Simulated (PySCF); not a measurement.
# TcH5 at other levels of theory, part 2 of 3

PySCF 2.14.0; each run moves one setting of the base script, with the edits that it forces.

**3. CASSCF (RHF)**

Run 1 changes step after the SCF: gradient → casscf; SCF type: RKS → RHF; functional: tpssh → none (Hartree–Fock); active space: none → 2 electrons in 4 orbitals.

input.py

```python
from pyscf import gto, scf, mcscf

mol = gto.M(
    atom='Tc 0.0224 0.0269 0.0158; H -0.6953 -0.7712 1.2129; H 0.8432 -0.9029 -0.9917; H -1.1055 0.9231 -0.6987; H -0.9161 -0.4211 -1.1595; H -0.6555 -1.3838 -0.0958',
    basis='lanl2dz',
    ecp={'Tc': 'lanl2dz'},
    charge=0,
    spin=0,
    symmetry=True,
    verbose=4,
)
mf = scf.RHF(mol)
mf.level_shift = 0.3
mf = mf.newton()
mf.kernel()
mc = mcscf.CASSCF(mf, 4, 2)
mc.kernel()
mc.analyze()
mf.dip_moment()
print('orbital energies (hartree):', mf.mo_energy[..., max(0, mol.nelec[1]-3):mol.nelec[0]+3].round(4))
```

Run with:

```sh
> OMP_NUM_THREADS=1 python input.py
```

Standard output:

```text
PySCF version 2.14.0

[INPUT] verbose = 4
[INPUT] num. atoms = 6
[INPUT] num. electrons = 20
[INPUT] charge = 0
[INPUT] spin (= nelec alpha-beta = 2S) = 0
[INPUT] symmetry True subgroup None
[INPUT] Mole.unit = angstrom
[INPUT] Symbol           X                Y                Z      unit          X                Y                Z       unit  Magmom
[INPUT]  1 Tc     0.022400000000   0.026900000000   0.015800000000 AA    0.042329865190   0.050833632751   0.029857672768 Bohr   0.0
[INPUT]  2 H     -0.695300000000  -0.771200000000   1.212900000000 AA   -1.313926574410  -1.457356787265   2.292048816485 Bohr   0.0
[INPUT]  3 H      0.843200000000  -0.902900000000  -0.991700000000 AA    1.593417068233  -1.706233717870  -1.874041397731 Bohr   0.0
[INPUT]  4 H     -1.105500000000   0.923100000000  -0.698700000000 AA   -2.089092230707   1.744406185586  -1.320351643234 Bohr   0.0
[INPUT]  5 H     -0.916100000000  -0.421100000000  -1.159500000000 AA   -1.731178102714  -0.795763671054  -2.191137441433 Bohr   0.0
[INPUT]  6 H     -0.655500000000  -1.383800000000  -0.095800000000 AA   -1.238715474652  -2.615003011173  -0.181035762733 Bohr   0.0

nuclear repulsion = 27.6724636438367
point group symmetry = C1
symmetry origin: [0. 0. 0.]
symmetry axis x: [1. 0. 0.]
symmetry axis y: [0. 1. 0.]
symmetry axis z: [0. 0. 1.]
num. orbitals of irrep A = 32
number of shells = 17
number of NR pGTOs = 63
number of NR cGTOs = 32
basis = lanl2dz
ecp = {'Tc': 'lanl2dz'}

******** <class 'pyscf.soscf.newton_ah.SecondOrderRHF'> ********
method = SecondOrderRHF
initial guess = minao
damping factor = 0
level_shift factor = 0.3
DIIS = <class 'pyscf.scf.diis.CDIIS'>
diis_start_cycle = 1
diis_space = 8
diis_damp = 0
SCF conv_tol = 1e-09
SCF conv_tol_grad = None
SCF max_cycles = 50
direct_scf = True
direct_scf_tol = 1e-13
******** <class 'pyscf.scf.hf.RHF'> Newton solver flags ********
SCF tol = 1e-09
conv_tol_grad = None
max. SCF cycles = 50
direct_scf = True
direct_scf_tol = 1e-13
max_cycle_inner = 12
max_stepsize = 0.05
ah_start_tol = 1e+09
ah_level_shift = 0
ah_conv_tol = 1e-12
ah_lindep = 1e-14
ah_start_cycle = 1
ah_max_cycle = 40
ah_grad_trust_region = 2.5
kf_interval = 4
kf_trust_region = 5
canonicalization = True
Set conv_tol_grad to 3.16228e-05
Initial guess from minao.
  HOMO = 0.061826623787411  LUMO = 0.0659028013470677  gap/eV = 0.11092
Initial guess E= -79.1026748966678  |g|= 2.45014
macro= 0  E= -81.3398199737316  delta_E= -2.23715  |g|= 1.17545  3 KF 15 JK
macro= 1  E= -81.8343866564816  delta_E= -0.494567  |g|= 0.772626  2 KF 14 JK
macro= 2  E= -82.0089145596492  delta_E= -0.174528  |g|= 0.108704  3 KF 10 JK
macro= 3  E= -82.0107933622863  delta_E= -0.0018788  |g|= 0.000162996  4 KF 16 JK
macro= 4  E= -82.0107933624022  delta_E= -1.15904e-10  |g|= 1.56725e-05  1 KF 3 JK
Canonicalize SCF orbitals
macro X = 5  E=-82.0107933624022  |g|= 1.56725e-05  total 14 KF 64 JK
converged SCF energy = -82.0107933624022

******** <class 'pyscf.mcscf.mc1step.CASSCF'> ********
CAS (1e+1e, 4o), ncore = 9, nvir = 19
max_cycle_macro = 50
max_cycle_micro = 4
conv_tol = 1e-07
conv_tol_grad = None
orbital rotation max_stepsize = 0.02
orbital rotation threshold for CI restart = 0.01
augmented hessian ah_max_cycle = 30
augmented hessian ah_conv_tol = 1e-12
augmented hessian ah_linear dependence = 1e-14
augmented hessian ah_level shift = 1e-08
augmented hessian ah_start_tol = 2.5
augmented hessian ah_start_cycle = 3
augmented hessian ah_grad_trust_region = 3
kf_trust_region = 3
kf_interval = 4
ci_response_space = 4
ci_grad_trust_region = 3
with_dep4 0
natorb = False
canonicalization = True
sorting_mo_energy = False
ao2mo_level = 2
internal_rotation = False
******** <class 'pyscf.fci.direct_spin1.FCISolver'> ********
max. cycles = 50
conv_tol = 1e-08
davidson only = False
linear dependence = 1e-12
level shift = 0.001
max iter space = 12
nroots = 1
pspace_size = 400
spin = None
CASCI E = -82.0109849369189  S^2 = 0.0000000
Set conv_tol_grad to 0.000316228
macro iter   1 ( 21 JK    4 micro), CASSCF E = -82.0116530492527  dE = -6.68112334e-04  S^2 = 0.0000000
               |grad[o]|=0.000636  |grad[c]|=0.0115  |ddm|=0.0131  |maxRot[o]|=0.184
macro iter   2 ( 21 JK    4 micro), CASSCF E = -82.0144729717826  dE = -2.81992253e-03  S^2 = 0.0000000
               |grad[o]|=0.00346  |grad[c]|= 0.03  |ddm|=0.0345  |maxRot[o]|= 0.29
macro iter   3 ( 21 JK    4 micro), CASSCF E = -82.0182449520528  dE = -3.77198027e-03  S^2 = 0.0000000
               |grad[o]|=0.0122  |grad[c]|=0.0382  |ddm|=0.0953  |maxRot[o]|=0.159
macro iter   4 ( 21 JK    4 micro), CASSCF E = -82.0223936460758  dE = -4.14869402e-03  S^2 = 0.0000000
               |grad[o]|=0.0142  |grad[c]|=0.00891  |ddm|=0.0189  |maxRot[o]|= 0.16
macro iter   5 ( 21 JK    4 micro), CASSCF E = -82.0275076128070  dE = -5.11396673e-03  S^2 = 0.0000000
               |grad[o]|=0.0135  |grad[c]|=0.00879  |ddm|=0.0183  |maxRot[o]|=0.159
macro iter   6 ( 21 JK    4 micro), CASSCF E = -82.0325694546713  dE = -5.06184186e-03  S^2 = 0.0000000
               |grad[o]|=0.0154  |grad[c]|=0.00943  |ddm|=0.0153  |maxRot[o]|=0.159
macro iter   7 ( 21 JK    4 micro), CASSCF E = -82.0358495788782  dE = -3.28012421e-03  S^2 = 0.0000000
               |grad[o]|=0.0146  |grad[c]|=0.0104  |ddm|=0.0151  |maxRot[o]|=0.159
macro iter   8 ( 21 JK    4 micro), CASSCF E = -82.0366211002094  dE = -7.71521331e-04  S^2 = 0.0000000
               |grad[o]|=0.00727  |grad[c]|=0.00554  |ddm|=0.00741  |maxRot[o]|= 0.29
macro iter   9 ( 21 JK    4 micro), CASSCF E = -82.0368977426590  dE = -2.76642450e-04  S^2 = 0.0000000
               |grad[o]|=0.00414  |grad[c]|=0.00256  |ddm|=0.00147  |maxRot[o]|=0.248
macro iter  10 ( 21 JK    4 micro), CASSCF E = -82.0376130505628  dE = -7.15307904e-04  S^2 = 0.0000000
               |grad[o]|=0.00315  |grad[c]|=0.00382  |ddm|=0.00178  |maxRot[o]|= 0.31
macro iter  11 ( 21 JK    4 micro), CASSCF E = -82.0384450546384  dE = -8.32004076e-04  S^2 = 0.0000000
               |grad[o]|=0.00257  |grad[c]|=0.00204  |ddm|=0.00158  |maxRot[o]|=0.309
macro iter  12 ( 19 JK    4 micro), CASSCF E = -82.0386588122402  dE = -2.13757602e-04  S^2 = 0.0000000
               |grad[o]|=0.00134  |grad[c]|=0.000688  |ddm|=0.000526  |maxRot[o]|=0.181
macro iter  13 ( 21 JK    4 micro), CASSCF E = -82.0386602999816  dE = -1.48774141e-06  S^2 = 0.0000000
               |grad[o]|=0.000177  |grad[c]|=0.000467  |ddm|=0.000433  |maxRot[o]|= 0.13
macro iter  14 (  6 JK    1 micro), CASSCF E = -82.0386614273648  dE = -1.12738324e-06  S^2 = 0.0000000
               |grad[o]|=0.000156  |grad[c]|=0.000384  |ddm|=9.54e-05  |maxRot[o]|=0.0797
macro iter  15 (  6 JK    1 micro), CASSCF E = -82.0386627925691  dE = -1.36520430e-06  S^2 = 0.0000000
               |grad[o]|=0.000151  |grad[c]|=0.000422  |ddm|=7.42e-05  |maxRot[o]|=0.0797
macro iter  16 (  6 JK    1 micro), CASSCF E = -82.0386643455134  dE = -1.55294424e-06  S^2 = 0.0000000
               |grad[o]|=0.000143  |grad[c]|=0.000438  |ddm|=6.22e-05  |maxRot[o]|=0.0797
macro iter  17 (  6 JK    1 micro), CASSCF E = -82.0386659692993  dE = -1.62378598e-06  S^2 = 0.0000000
               |grad[o]|=0.000133  |grad[c]|=0.000427  |ddm|=5.49e-05  |maxRot[o]|=0.0797
macro iter  18 (  6 JK    1 micro), CASSCF E = -82.0386674917387  dE = -1.52243936e-06  S^2 = 0.0000000
               |grad[o]|=0.000121  |grad[c]|=0.000391  |ddm|=5.09e-05  |maxRot[o]|=0.0797
macro iter  19 (  6 JK    1 micro), CASSCF E = -82.0386687173427  dE = -1.22560404e-06  S^2 = 0.0000000
               |grad[o]|=0.000105  |grad[c]|=0.000334  |ddm|=4.74e-05  |maxRot[o]|=0.0797
macro iter  20 (  6 JK    1 micro), CASSCF E = -82.0386694622918  dE = -7.44949020e-07  S^2 = 0.0000000
               |grad[o]|=8.34e-05  |grad[c]|=0.000269  |ddm|=5.5e-05  |maxRot[o]|=0.0797
macro iter  21 (  4 JK    1 micro), CASSCF E = -82.0386696091469  dE = -1.46855115e-07  S^2 = 0.0000000
               |grad[o]|=5.31e-05  |grad[c]|=0.000115  |ddm|=3.76e-05  |maxRot[o]|= 0.04
macro iter  22 (  1 JK    1 micro), CASSCF E = -82.0386696092515  dE = -1.04648734e-10  S^2 = 0.0000000
               |grad[o]|=2.31e-05  |grad[c]|=1.13e-05  |ddm|=8.34e-06  |maxRot[o]|=    0
1-step CASSCF converged in  22 macro (318 JK  61 micro) steps
CASSCF canonicalization
Density matrix diagonal elements [1.93908727e+00 2.46627137e-03 5.81335981e-02 3.12861446e-04]
CASSCF energy = -82.0386696092515
CASCI E = -82.0386696092515  E(CI) = -1.42445883674486  S^2 = 0.0000000
Natural occ [1.93983138e+00 5.80818968e-02 1.78685361e-03 2.99865441e-04]
Natural orbital (expansion on meta-Lowdin AOs) in CAS space
               #1        #2        #3        #4
0 Tc 4s          0.01098  -0.00312   0.00077  -0.00292
0 Tc 5s          0.16195  -0.09262   0.20881   0.32052
0 Tc 6s          0.03566  -0.08214   0.16980  -0.07146
0 Tc 4px        -0.02588  -0.01255  -0.00327  -0.00624
0 Tc 4py         0.03274   0.00431  -0.00190   0.00205
0 Tc 4pz         0.03474   0.00681  -0.00108   0.00143
0 Tc 5px         0.02265  -0.06650   0.13911   0.46998
0 Tc 5py        -0.00647   0.00515  -0.07651   0.12928
0 Tc 5pz        -0.01098   0.01998  -0.09378   0.10835
0 Tc 6px         0.01070  -0.01025   0.12752   0.00696
0 Tc 6py        -0.00513   0.00820  -0.09947   0.01609
0 Tc 6pz        -0.00709   0.00947  -0.11636   0.02833
0 Tc 4dxy       -0.34247   0.37526   0.06414   0.01604
0 Tc 4dyz        0.32437  -0.47849  -0.16734   0.05267
0 Tc 4dz^2       0.05038  -0.05249   0.00740   0.06296
0 Tc 4dxz       -0.36497   0.41820   0.10111   0.13179
0 Tc 4dx2-y2     0.01043   0.01576  -0.00467  -0.11544
0 Tc 5dxy       -0.05007   0.06600  -0.15823  -0.24836
0 Tc 5dyz        0.03997  -0.05699   0.06088  -0.31347
0 Tc 5dz^2       0.00708  -0.01517   0.00023  -0.25303
0 Tc 5dxz       -0.05202   0.06350  -0.16997  -0.26348
0 Tc 5dx2-y2     0.00433   0.00842   0.05948   0.45979
1 H 1s          -0.03942  -0.03749  -0.09893  -0.04459
1 H 2s          -0.00053  -0.01034  -0.01902  -0.03595
2 H 1s           0.77388   0.59975   0.01281  -0.04496
2 H 2s           0.03312  -0.11294   0.85345  -0.25146
3 H 1s          -0.03675  -0.03708  -0.09839  -0.08952
3 H 2s          -0.00012  -0.01050  -0.01805  -0.04820
4 H 1s          -0.01582  -0.14040  -0.02300  -0.05645
4 H 2s           0.00422  -0.03912  -0.02011  -0.09759
5 H 1s          -0.01290  -0.14635  -0.01653  -0.04427
5 H 2s           0.00386  -0.04020  -0.01943  -0.07507
<mo_coeff-mcscf|mo_coeff-hf>  1      1        0.99990966
<mo_coeff-mcscf|mo_coeff-hf>  2      2        0.99914843
<mo_coeff-mcscf|mo_coeff-hf>  3      3        0.99999695
<mo_coeff-mcscf|mo_coeff-hf>  4      4        0.99910473
<mo_coeff-mcscf|mo_coeff-hf>  5      5        0.99384191
<mo_coeff-mcscf|mo_coeff-hf>  6      6        0.99984828
<mo_coeff-mcscf|mo_coeff-hf>  7      7        0.52317402
<mo_coeff-mcscf|mo_coeff-hf>  7      8        0.85215449
<mo_coeff-mcscf|mo_coeff-hf>  8      9        0.99982943
<mo_coeff-mcscf|mo_coeff-hf>  9      10      -0.99687082
<mo_coeff-mcscf|mo_coeff-hf>  10     7        0.84227206
<mo_coeff-mcscf|mo_coeff-hf>  10     8       -0.51784046
<mo_coeff-mcscf|mo_coeff-hf>  11     12       0.41522465
<mo_coeff-mcscf|mo_coeff-hf>  11     28      -0.41117587
<mo_coeff-mcscf|mo_coeff-hf>  11     29       0.62120586
<mo_coeff-mcscf|mo_coeff-hf>  12     15      -0.44370216
<mo_coeff-mcscf|mo_coeff-hf>  12     19      -0.45455397
<mo_coeff-mcscf|mo_coeff-hf>  12     21       0.42725186
<mo_coeff-mcscf|mo_coeff-hf>  13     22       0.49857841
<mo_coeff-mcscf|mo_coeff-hf>  13     24      -0.55807020
<mo_coeff-mcscf|mo_coeff-hf>  14     11      -0.85870322
<mo_coeff-mcscf|mo_coeff-hf>  14     13       0.48273549
<mo_coeff-mcscf|mo_coeff-hf>  15     11       0.45253934
<mo_coeff-mcscf|mo_coeff-hf>  15     13       0.87058507
<mo_coeff-mcscf|mo_coeff-hf>  16     12       0.61645446
<mo_coeff-mcscf|mo_coeff-hf>  16     14       0.49296776
<mo_coeff-mcscf|mo_coeff-hf>  16     15       0.59987570
<mo_coeff-mcscf|mo_coeff-hf>  17     16       0.96485207
<mo_coeff-mcscf|mo_coeff-hf>  18     14       0.75651712
<mo_coeff-mcscf|mo_coeff-hf>  18     15      -0.47214249
<mo_coeff-mcscf|mo_coeff-hf>  19     18       0.99898536
<mo_coeff-mcscf|mo_coeff-hf>  20     12       0.46533250
<mo_coeff-mcscf|mo_coeff-hf>  20     17       0.56766752
<mo_coeff-mcscf|mo_coeff-hf>  21     19       0.71545364
<mo_coeff-mcscf|mo_coeff-hf>  21     21       0.41645353
<mo_coeff-mcscf|mo_coeff-hf>  22     20       0.49504630
<mo_coeff-mcscf|mo_coeff-hf>  22     21       0.65544235
<mo_coeff-mcscf|mo_coeff-hf>  23     20       0.86148740
<mo_coeff-mcscf|mo_coeff-hf>  24     22       0.46453782
<mo_coeff-mcscf|mo_coeff-hf>  24     23       0.81633834
<mo_coeff-mcscf|mo_coeff-hf>  25     22       0.52684245
<mo_coeff-mcscf|mo_coeff-hf>  25     23      -0.56547760
<mo_coeff-mcscf|mo_coeff-hf>  25     24       0.57366817
<mo_coeff-mcscf|mo_coeff-hf>  26     25       0.91540257
<mo_coeff-mcscf|mo_coeff-hf>  27     26       0.99988648
<mo_coeff-mcscf|mo_coeff-hf>  28     27       0.99962764
<mo_coeff-mcscf|mo_coeff-hf>  29     28       0.84629761
<mo_coeff-mcscf|mo_coeff-hf>  29     29       0.51335321
<mo_coeff-mcscf|mo_coeff-hf>  30     30       0.99998522
<mo_coeff-mcscf|mo_coeff-hf>  31     31       0.91606812
<mo_coeff-mcscf|mo_coeff-hf>  32     32       0.99746392
** Largest CI components **
  [alpha occ-orbitals] [beta occ-orbitals]            CI coefficient
  [0]                  [0]                            -0.984411429510
  [2]                  [2]                             0.168900211906
 ** Mulliken pop on meta-lowdin orthogonal AOs  **
 ** Mulliken pop  **
pop of  0 Tc 4s           1.99991
pop of  0 Tc 5s           0.29959
pop of  0 Tc 6s           0.00857
pop of  0 Tc 4px          1.99913
pop of  0 Tc 4py          1.99904
pop of  0 Tc 4pz          1.99897
pop of  0 Tc 5px          0.00203
pop of  0 Tc 5py          0.00254
pop of  0 Tc 5pz          0.00308
pop of  0 Tc 6px          0.00041
pop of  0 Tc 6py          0.00056
pop of  0 Tc 6pz          0.00074
pop of  0 Tc 4dxy         0.83967
pop of  0 Tc 4dyz         0.74322
pop of  0 Tc 4dz^2        1.53499
pop of  0 Tc 4dxz         0.73137
pop of  0 Tc 4dx2-y2      1.61707
pop of  0 Tc 5dxy         0.02322
pop of  0 Tc 5dyz         0.01840
pop of  0 Tc 5dz^2        0.08721
pop of  0 Tc 5dxz         0.01591
pop of  0 Tc 5dx2-y2      0.11104
pop of  1 H 1s            1.27004
pop of  1 H 2s            0.00466
pop of  2 H 1s            1.23145
pop of  2 H 2s            0.00424
pop of  3 H 1s            1.26731
pop of  3 H 2s            0.00464
pop of  4 H 1s            1.08765
pop of  4 H 2s            0.00185
pop of  5 H 1s            1.08967
pop of  5 H 2s            0.00182
 ** Mulliken atomic charges  **
charge of    0Tc =      0.96332
charge of    1H =     -0.27469
charge of    2H =     -0.23569
charge of    3H =     -0.27195
charge of    4H =     -0.08950
charge of    5H =     -0.09149
Mulliken spin population analysis on meta-Lowdin AOs:
 ** Mulliken pop on meta-lowdin orthogonal AOs  **
 ** Mulliken pop  **
pop of  0 Tc 4s           0.00000
pop of  0 Tc 5s          -0.00000
pop of  0 Tc 6s           0.00000
pop of  0 Tc 4px         -0.00000
pop of  0 Tc 4py          0.00000
pop of  0 Tc 4pz          0.00000
pop of  0 Tc 5px         -0.00000
pop of  0 Tc 5py          0.00000
pop of  0 Tc 5pz         -0.00000
pop of  0 Tc 6px         -0.00000
pop of  0 Tc 6py          0.00000
pop of  0 Tc 6pz         -0.00000
pop of  0 Tc 4dxy         0.00000
pop of  0 Tc 4dyz         0.00000
pop of  0 Tc 4dz^2        0.00000
pop of  0 Tc 4dxz         0.00000
pop of  0 Tc 4dx2-y2      0.00000
pop of  0 Tc 5dxy         0.00000
pop of  0 Tc 5dyz         0.00000
pop of  0 Tc 5dz^2        0.00000
pop of  0 Tc 5dxz         0.00000
pop of  0 Tc 5dx2-y2      0.00000
pop of  1 H 1s            0.00000
pop of  1 H 2s            0.00000
pop of  2 H 1s           -0.00000
pop of  2 H 2s           -0.00000
pop of  3 H 1s           -0.00000
pop of  3 H 2s            0.00000
pop of  4 H 1s            0.00000
pop of  4 H 2s            0.00000
pop of  5 H 1s            0.00000
pop of  5 H 2s            0.00000
 ** Mulliken atomic charges  **
charge of    0Tc =     15.00000
charge of    1H =      1.00000
charge of    2H =      1.00000
charge of    3H =      1.00000
charge of    4H =      1.00000
charge of    5H =      1.00000
spop of 0 Tc 4s         0.00000
spop of 0 Tc 5s        -0.00000
spop of 0 Tc 6s         0.00000
spop of 0 Tc 4px       -0.00000
spop of 0 Tc 4py        0.00000
spop of 0 Tc 4pz        0.00000
spop of 0 Tc 5px       -0.00000
spop of 0 Tc 5py        0.00000
spop of 0 Tc 5pz       -0.00000
spop of 0 Tc 6px       -0.00000
spop of 0 Tc 6py        0.00000
spop of 0 Tc 6pz       -0.00000
spop of 0 Tc 4dxy       0.00000
spop of 0 Tc 4dyz       0.00000
spop of 0 Tc 4dz^2      0.00000
spop of 0 Tc 4dxz       0.00000
spop of 0 Tc 4dx2-y2    0.00000
spop of 0 Tc 5dxy       0.00000
spop of 0 Tc 5dyz       0.00000
spop of 0 Tc 5dz^2      0.00000
spop of 0 Tc 5dxz       0.00000
spop of 0 Tc 5dx2-y2    0.00000
spop of 1 H 1s          0.00000
spop of 1 H 2s          0.00000
spop of 2 H 1s         -0.00000
spop of 2 H 2s         -0.00000
spop of 3 H 1s         -0.00000
spop of 3 H 2s          0.00000
spop of 4 H 1s          0.00000
spop of 4 H 2s          0.00000
spop of 5 H 1s          0.00000
spop of 5 H 2s          0.00000
Mulliken atomic spins:
spin of  0Tc =      0.00000
spin of  1H =      0.00000
spin of  2H =      0.00000
spin of  3H =      0.00000
spin of  4H =      0.00000
spin of  5H =      0.00000
Dipole moment(X, Y, Z, Debye):  1.70500,  1.99176,  1.37329
orbital energies (hartree): [-0.4302 -0.4139 -0.3789  0.0159  0.0332  0.036 ]
```

Run time: 6 s. Hardware: 1 thread of Arm Neoverse N1, shared host.

This run: E(SCF) = -82.010793 Eh, 5 macro-iterations, E(CAS) − E(SCF) = -0.02788 Eh, μ = 2.96 D (of the SCF density).

Natural occupations of the active orbitals: 1.94, 0.06, 0.00, 0.00. All lie within 0.1 of a whole number.

(Continued in part 3 of 3.)
